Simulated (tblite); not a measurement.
# C12H15O3SSi−: electronic excitations, NMR shifts

Programs: tblite 0.8.0 and PySCF 2.14.0, with routines of our own; each step states its level. All values are computed. Atoms count from 0.

## 1. The system as given

32 atoms, charge -1, multiplicity 1; geometry from: force field, distance geometry or constructed start.

## 2. Relaxing the molecule with GFN2-xTB

Job settings and geometry (Å):

```
{"job": {"kind": "relax", "xc": "GFN2-xTB", "basis": "xTB"}, "charge": -1, "multiplicity": 1}
C     -4.374300     2.479600    -0.193700
C     -3.581800     1.226200    -0.047800
C     -4.211900    -0.010700     0.133500
C     -3.467700    -1.176700     0.234700
C     -2.067300    -1.136400     0.169200
S     -1.140800    -2.689200     0.309100
O     -2.185100    -3.692200     0.491500
O     -0.435300    -2.774000    -0.966300
O     -0.303700    -2.468800     1.491600
C     -1.414400     0.086400    -0.020600
C      0.009400     0.210600    -0.117900
C      1.206400     0.249500    -0.186500
Si     3.070200     0.059200    -0.259300
C      3.565600    -1.738600    -0.058200
C      3.705200     0.684000    -1.922300
C      3.872700     1.076200     1.105800
C     -2.178000     1.261000    -0.128300
H     -5.323400     2.410500     0.359200
H     -4.601300     2.661300    -1.246300
H     -3.829100     3.343500     0.208100
H     -5.303100    -0.066200     0.187600
H     -3.971700    -2.133100     0.380700
H      3.223400    -2.119000     0.915700
H      4.646500    -1.855100    -0.102500
H      3.123200    -2.351300    -0.844300
H      3.444100     1.731900    -2.061700
H      4.796300     0.582800    -1.979700
H      3.267100     0.104600    -2.741600
H      3.619800     2.134400     0.990300
H      3.535800     0.737800     2.086200
H      4.967300     0.980200     1.060000
H     -1.673000     2.210600    -0.282600
```

The run is started by

```sh
$ OMP_NUM_THREADS=1 python large_run.py task.json out
```

This one command runs all jobs of the session in turn.

Q: Estimate the wall time and peak memory of this first job on 1 thread of Arm Neoverse N1, shared host.

About 3 s, with a peak of 0.19 GiB.
